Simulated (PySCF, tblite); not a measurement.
# C3H7B2FO: geometry, infrared bands and NMR shifts

What infrared bands and NMR shifts should C3H7B2FO (`BOB(C)C(=C)F`) show?

Computed with tblite 0.8.0 and PySCF 2.14.0, with density-fitted response routines of our own, on a single molecule in the gas phase. Atoms are numbered from 0 throughout.

## (1) The molecule as given

14 atoms, charge 0, multiplicity 1; geometry from: force field or distance geometry start.

Bonds of the start (Å): B0–O1 1.46, O1–B2 1.48, B2–C3 1.60, B2–C4 1.57, C4–C5 1.34, C4–F6 1.35, B0–H7 1.17, B0–H8 1.19, C3–H9 1.11, C3–H10 1.10, C3–H11 1.12, C5–H12 1.07, C5–H13 1.09.

## (2) Optimising the geometry with GFN2-xTB

What the job is given:

```
{"job": {"kind": "relax", "xc": "GFN2-xTB", "basis": "xTB"}, "charge": 0, "multiplicity": 1}
B     -0.787600    -0.399700    -1.960500
O      0.004800     0.663200    -1.350600
B     -0.078000     0.443900     0.111700
C     -1.235100     1.186400     0.927700
C      1.000600    -0.399700     0.880800
C      2.024600    -0.964100     0.231600
F      0.891600    -0.548000     2.215500
H     -0.287700    -1.416100    -2.266200
H     -1.932300    -0.209200    -2.201100
H     -0.781600     1.854100     1.692300
H     -1.876600     1.771800     0.249600
H     -1.862600     0.417900     1.454300
H      2.152200    -0.861300    -0.829500
H      2.767100    -1.539500     0.787500
```

Started as:

```console
$ OMP_NUM_THREADS=1 python probes_run.py task.json out
```

This one command runs all jobs of the session in turn.

Output:

```text
step      E/eV     max force
  0    -578.34357    4.024
  1    -578.69403    2.740
  2    -578.87093    2.024
  3    -578.93211    0.831
  4    -578.97205    0.645
  5    -578.99601    0.475
  6    -579.02122    0.513
  7    -579.05564    0.502
  8    -579.08270    0.489
  9    -579.10696    0.545
 10    -579.13495    0.582
 11    -579.16789    0.526
 12    -579.19809    0.442
 13    -579.21827    0.340
 14    -579.23261    0.307
 15    -579.24692    0.308
 16    -579.25914    0.334
 17    -579.27003    0.275
 18    -579.28072    0.335
 19    -579.29439    0.363
 20    -579.31232    0.494
 21    -579.33440    0.504
 22    -579.35718    0.404
 23    -579.37438    0.258
 24    -579.38007    0.661
 25    -579.39575    0.365
 26    -579.41059    0.307
 27    -579.43589    0.448
 28    -579.44824    0.330
 29    -579.45724    0.246
 30    -579.46796    0.270
 31    -579.47365    0.265
 32    -579.48073    0.212
 33    -579.49250    0.282
 34    -579.49831    0.268
 35    -579.50484    0.221
 36    -579.51025    0.235
 37    -579.51605    0.216
 38    -579.52195    0.207
 39    -579.53012    0.272
 40    -579.54278    0.405
 41    -579.55950    0.457
 42    -579.57967    0.499
 43    -579.60079    0.469
 44    -579.63029    0.464
 45    -579.64853    0.538
 46    -579.66837    0.658
 47    -579.69242    0.419
 48    -579.71513    0.298
 49    -579.73231    0.329
 50    -579.75391    0.326
 51    -579.76270    0.290
 52    -579.76777    0.467
 53    -579.78543    0.256
 54    -579.79949    0.269
 55    -579.82073    0.263
 56    -579.83141    0.248
 57    -579.84697    0.301
 58    -579.86426    0.371
 59    -579.88111    0.370
 60    -579.89390    0.346
 61    -579.90393    0.394
 62    -579.91686    0.411
 63    -579.93063    0.241
 64    -579.94780    0.266
 65    -579.96428    0.262
 66    -579.97519    0.267
 67    -579.98192    0.369
 68    -579.98867    0.191
 69    -579.99323    0.151
 70    -579.99820    0.169
 71    -580.00108    0.146
 72    -580.00359    0.109
 73    -580.00526    0.130
 74    -580.00693    0.106
 75    -580.00863    0.085
 76    -580.00988    0.072
 77    -580.01067    0.064
 78    -580.01141    0.072
 79    -580.01250    0.091
 80    -580.01402    0.093
 81    -580.01574    0.101
 82    -580.01735    0.099
 83    -580.01896    0.099
 84    -580.02053    0.102
 85    -580.02190    0.099
 86    -580.02288    0.091
 87    -580.02378    0.077
 88    -580.02489    0.081
 89    -580.02626    0.084
 90    -580.02740    0.064
 91    -580.02802    0.034
 92    -580.02832    0.030
 93    -580.02854    0.030
 94    -580.02875    0.042
 95    -580.02900    0.043
 96    -580.02930    0.041
 97    -580.02961    0.044
 98    -580.02989    0.047
 99    -580.03011    0.042
100    -580.03026    0.025
101    -580.03035    0.026
102    -580.03041    0.021
103    -580.03046    0.022
104    -580.03055    0.027
105    -580.03072    0.036
106    -580.03104    0.055
107    -580.03165    0.079
108    -580.03258    0.095
109    -580.03377    0.094
110    -580.03499    0.071
111    -580.03576    0.065
112    -580.03642    0.087
113    -580.03723    0.068
114    -580.03810    0.064
115    -580.03736    0.196
116    -580.03895    0.095
117    -580.03925    0.040
118    -580.03961    0.035
119    -580.03997    0.047
120    -580.04017    0.033
121    -580.04026    0.018
122    -580.04029    0.013
123    -580.04032    0.010
```

Along the way: (not every step is listed)

| step | energy from step 0 (eV) | largest force (eV/Å) |
| --- | --- | --- |
| 0 | 0.0000 | 4.0245 |
| 1 | -0.3505 | 2.7400 |
| 2 | -0.5274 | 2.0242 |
| 3 | -0.5885 | 0.8310 |
| 4 | -0.6285 | 0.6446 |
| 5 | -0.6524 | 0.4750 |
| 6 | -0.6776 | 0.5128 |
| 7 | -0.7121 | 0.5017 |
| 8 | -0.7391 | 0.4892 |
| 19 | -0.9508 | 0.3633 |
| 30 | -1.1244 | 0.2705 |
| 41 | -1.2159 | 0.4571 |
| 52 | -1.4242 | 0.4672 |
| 63 | -1.5871 | 0.2406 |
| 74 | -1.6634 | 0.1060 |
| 85 | -1.6783 | 0.0988 |
| 96 | -1.6857 | 0.0409 |
| 107 | -1.6881 | 0.0786 |
| 118 | -1.6960 | 0.0348 |
| 119 | -1.6964 | 0.0473 |
| 120 | -1.6966 | 0.0330 |
| 121 | -1.6967 | 0.0181 |
| 122 | -1.6967 | 0.0132 |
| 123 | -1.6967 | 0.0097 |

Close pairs (by a distance rule), those that changed most:

| bond | before (Å) | after (Å) | change (Å) |
| --- | --- | --- | --- |
| O1–B2 | 1.481 | 1.303 | -0.178 |
| B0–O1 | 1.459 | 1.296 | -0.163 |
| C3–H11 | 1.123 | 1.089 | -0.035 |
| C3–H9 | 1.112 | 1.087 | -0.025 |
| C4–F6 | 1.347 | 1.365 | +0.017 |
| B2–C4 | 1.571 | 1.586 | +0.016 |
| C3–H10 | 1.102 | 1.087 | -0.015 |
| C5–H13 | 1.092 | 1.077 | -0.014 |

The end geometry stands in the next job.

## (3) Vibrational analysis with GFN2-xTB

What the job is given:

```
{"job": {"kind": "ir", "xc": "GFN2-xTB", "basis": "xTB"}, "charge": 0, "multiplicity": 1}
B     -0.781758    -0.460335    -2.219571
O     -0.522777    -0.102896    -1.001022
B     -0.253807     0.274851     0.216907
C     -1.205426     1.271213     1.016462
C      1.058097    -0.290180     0.907151
C      1.930537    -1.142512     0.383537
F      1.311188     0.158687     2.170672
H     -0.358683     0.182562    -3.114135
H     -1.435935    -1.421904    -2.418915
H     -0.634279     2.034966     1.538282
H     -1.927309     1.763811     0.370347
H     -1.761475     0.730894     1.780755
H      1.777545    -1.525475    -0.608439
H      2.803405    -1.474156     0.920955
```

Output:

```text
mode    cm-1     km/mol
  1      36.5      3.15
  2      44.4      0.34
  3     100.2      1.61
  4     146.2      0.51
  5     173.0      0.95
  6     281.8      1.51
  7     315.6      0.11
  8     360.4      0.02
  9     390.3      4.76
 10     460.5      8.92
 11     532.0      1.51
 12     632.1      8.21
 13     724.3      3.34
 14     842.8      3.10
 15     863.1     42.52
 16     881.1     97.64
 17     898.2     66.03
 18     919.8     38.37
 19     946.7     46.89
 20    1044.1    128.05
 21    1113.5    121.69
 22    1199.9     88.16
 23    1257.7     15.95
 24    1366.5      1.62
 25    1383.4     25.82
 26    1482.7      2.77
 27    1486.0     16.73
 28    1612.4    318.80
 29    1658.4      2.61
 30    2539.7    167.47
 31    2548.0    172.39
 32    3020.2     19.85
 33    3043.9     37.19
 34    3045.4      8.67
 35    3107.6      9.09
 36    3155.5     17.54
```

The strongest bands and the atoms that carry them (share of the mass-weighted mode):

```csv
cm⁻¹,km/mol,atoms
881,97.6,"H7 36 %, H8 36 %, B0 26 %"
898,66.0,"H13 41 %, H12 28 %, C5 21 %"
1044,128.1,"B2 47 %, H10 12 %, C3 11 %"
1114,121.7,"B2 38 %, H7 21 %, H8 21 %"
1200,88.2,"C4 49 %, B2 13 %"
1612,318.8,"O1 53 %, B2 20 %, B0 20 %"
2540,167.5,"H7 54 %, H8 43 %"
2548,172.4,"H8 50 %, H7 39 %, B0 11 %"
```

## (4) Shielding tensors: PBE0/pcSseg-1

Same as in step 3 but for these lines:

```diff
@@ -1,2 +1,2 @@
-{"job": {"kind": "ir", "xc": "GFN2-xTB", "basis": "xTB"}, "charge": 0, "multiplicity": 1}
+{"job": {"kind": "nmr", "xc": "PBE0", "basis": "pcSseg-1"}, "charge": 0, "multiplicity": 1}
 B     -0.781758    -0.460335    -2.219571
```

With the program's defaults for keys left out, this is: GIAO PBE0/pcSseg-1 NMR shielding, non-relativistic, gas phase.

Output:

```text
coarse grid: 11944 points
cycle   1  E = -342.7701266228  dE =  8.179e-01  |g| = 7.338e-01  |ddm| = 3.173e+00
cycle   2  E = -342.6607378603  dE =  1.094e-01  |g| = 1.084e+00  |ddm| = 9.963e-01
cycle   3  E = -342.8664120021  dE = -2.057e-01  |g| = 1.242e-01  |ddm| = 6.255e-01
cycle   4  E = -342.8693403371  dE = -2.928e-03  |g| = 3.854e-02  |ddm| = 9.591e-02
cycle   5  E = -342.8696112439  dE = -2.709e-04  |g| = 1.138e-02  |ddm| = 2.626e-02
cycle   6  E = -342.8696344451  dE = -2.320e-05  |g| = 4.050e-03  |ddm| = 9.834e-03
cycle   7  E = -342.8696377843  dE = -3.339e-06  |g| = 8.267e-04  |ddm| = 2.961e-03
final grid: 116456 points
cycle   8  E = -342.9268559055  dE = -4.988e-05  |g| = 1.097e-02  |ddm| = 2.552e-02
cycle   9  E = -342.9268315416  dE =  2.436e-05  |g| = 1.643e-02  |ddm| = 1.480e-02
cycle  10  E = -342.9268802605  dE = -4.872e-05  |g| = 1.398e-03  |ddm| = 8.651e-03
cycle  11  E = -342.9268806988  dE = -4.384e-07  |g| = 3.052e-04  |ddm| = 1.236e-03
cycle  12  E = -342.9268807141  dE = -1.521e-08  |g| = 1.170e-04  |ddm| = 2.172e-04
cycle  13  E = -342.9268807161  dE = -2.041e-09  |g| = 4.180e-05  |ddm| = 7.806e-05
cycle  14  E = -342.9268807164  dE = -3.434e-10  |g| = 8.267e-06  |ddm| = 3.274e-05
converged SCF energy = -342.9268807164

GIAO shielding tensors (ppm)
atom      isotropic    diamagn.    paramagn.     s11        s22        s33       span
  0 B       59.790     196.585    -136.795     12.716     55.352    111.304     98.588
  1 O       32.883     388.323    -355.439    -95.590     52.167    142.074    237.664
  2 B       63.052     194.924    -131.872     15.965     71.031    102.159     86.194
  3 C      181.036     253.135     -72.098    168.769    180.288    194.052     25.283
  4 C        4.495     256.328    -251.833   -102.455     43.860     72.080    174.535
  5 C       72.701     257.131    -184.430    -41.985     93.175    166.914    208.898
  6 F      279.098     475.449    -196.351    157.062    284.434    395.798    238.736
  7 H       26.250      30.506      -4.256     25.840     26.040     26.871      1.031
  8 H       26.258      30.483      -4.224     25.873     26.068     26.835      0.962
  9 H       30.631      30.243       0.388     26.425     29.467     36.002      9.577
 10 H       31.374      30.422       0.952     27.350     29.330     37.443     10.093
 11 H       30.903      29.820       1.083     27.273     28.621     36.815      9.542
 12 H       26.383      32.705      -6.322     23.942     25.130     30.076      6.134
 13 H       25.974      28.940      -2.966     23.162     24.905     29.854      6.693
```

Wall time 36 s (1 thread of Arm Neoverse N1, shared host); peak memory 0.78 GiB.

The references, computed at this level on geometries of the same kind, shield at (ppm): 1H TMS 31.72, 13C TMS 186.9, 19F CFCl3 170.9, 17O H2O 336.1, 11B BF3·OEt2 100.1. Their shielding less the atom's gives the shift. The references are single molecules in the gas phase, so shifts against H2O, NH3 or PH3 are not on the usual liquid scales. Atoms listed in one row are averaged.

```csv
atoms,environment,σ (ppm),δ (ppm),δ scaled to CDCl3
C4,fully substituted alkene carbon,4.5,182.4,176.1
C5,terminal =CH2 carbon,72.7,114.2,109.6
C3,methyl carbon bonded to B,181.0,5.9,3.8
H13,hydrogen on a terminal =CH2 carbon,25.97,5.74,5.52
"H7, H8",hydrogen on a boron bonded to O,26.25,5.46,–
H12,hydrogen on a terminal =CH2 carbon,26.38,5.33,5.13
"H9, H10, H11",hydrogen on a methyl carbon bonded to B,30.97,0.75,0.81
B0,"boron bonded to O, 2 H",59.8,40.3,–
B2,"boron bonded to 2 C, O",63.1,37.0,–
O1,oxygen bonded to 2 B,32.9,303.2,–
F6,vinylic fluorine,279.1,-108.2,–
```

The scaled column applies a straight-line fit of computed shieldings to shifts measured in CDCl3, and one for carbons that bear F (root-mean-square error 0.16 ppm for H, 1.9 ppm for C).

Charges from the same density, by scheme (e):

```csv
atoms,Mulliken,IAO,Hirshfeld,ESP fit
B0,0.22,0.16,0.19,0.40
O1,-0.33,-0.30,-0.14,-0.31
B2,0.51,0.38,0.23,0.52
C3,-0.53,-0.59,-0.20,-0.66
C4,0.01,0.15,0.01,0.13
C5,-0.18,-0.32,-0.11,-0.57
F6,-0.31,-0.28,-0.10,-0.18
```

Mayer bond orders: B0–O1 1.22, O1–B2 1.14, B2–C3 1.04, B2–C4 0.93, C4–C5 1.89, C4–F6 0.88.

The fields below are evaluated on a grid from the run's orbitals.

Frontier orbitals at PBE0/pcSseg-1, with the share of their density that lies nearest to each atom:

| orbital | energy (eV) | lies on |
| --- | --- | --- |
| HOMO | -7.74 | C4, C5 about 33 % each; F6 14 % |
| LUMO | -1.28 | B2 32 %; C5 21 %; C4 17 % |

ELF in a plane through or near 10 of the atoms.

Ten even steps from '0' (0.00) to '9' (1.00):
```
0000000000000000000000000000
0000000000000000000000000000
0000000000000000000000000000
0000000000000441017862000000
0000000000028998569998100000
0000000000018999669998100000
0000000100001998368862000000
0000013322320015785000000000
0000135213876124234577410000
0000133057527469827538610000
0000012138658147845778410000
0000000136653225301675100000
0000000000002897520000000000
0000000000268772664000000000
0000000002899944775100000000
0000000002999963332000000000
0000000000388510000000000000
0000000000000000000000000000
0000000000000000000000000000
0000000000000000000000000000
```
The map spans 11.0 Å across and 10.4 Å up, centred on the molecule. Atoms in the plane (x, y in Å): B0 (-2.3, 0.5), O1 (-1.1, 0.0), B2 (0.1, -0.4), C3 (0.4, -2.0), C4 (1.3, 0.6), C5 (1.2, 1.9), F6 (2.5, 0.1), H10 (-0.5, -2.6), H12 (0.2, 2.4), H13 (2.1, 2.6).

On the surface of density 0.002 e/bohr³ the electrostatic potential runs from -0.89 V near F6 to 1.28 V near B0.

## (5) Summary of results

| quantity | value |
| --- | --- |
| strongest single infrared mode (GFN2-xTB) | 1612 cm⁻¹, 319 km/mol |
| zero-point energy (GFN2-xTB) | 62.3 kcal/mol |
| 13C shifts against TMS (PBE0/pcSseg-1) | 182.4, 114.2, 5.9 ppm |
| 1H shifts against TMS (PBE0/pcSseg-1) | 5.74, 5.46, 5.33, 0.75 ppm |
| 11B shifts against BF3·OEt2 (PBE0/pcSseg-1) | 40.3, 37.0 ppm |
| 17O shifts against H2O (PBE0/pcSseg-1) | 303.2 ppm |
| 19F shifts against CFCl3 (PBE0/pcSseg-1) | -108.2 ppm |
| surface potential, least and greatest | -0.89 V and 1.28 V |

What this shows: Over 123 steps the energy fell by 1.697 eV; of the bonded pairs, O1–B2 changed most, 1.481 to 1.303 Å. No mode is imaginary among the 36: a minimum at this level. The strongest single mode, at 1612 cm⁻¹, moves mainly O1. GFN2-xTB is a fitted tight-binding method: band positions and strengths are rough. Its intensities can rank the bands wrongly. By nearest atom (PBE0/pcSseg-1), the HOMO sits on C4, C5 about 33 % each; F6 14 % and the LUMO on B2 32 %; C5 21 %.
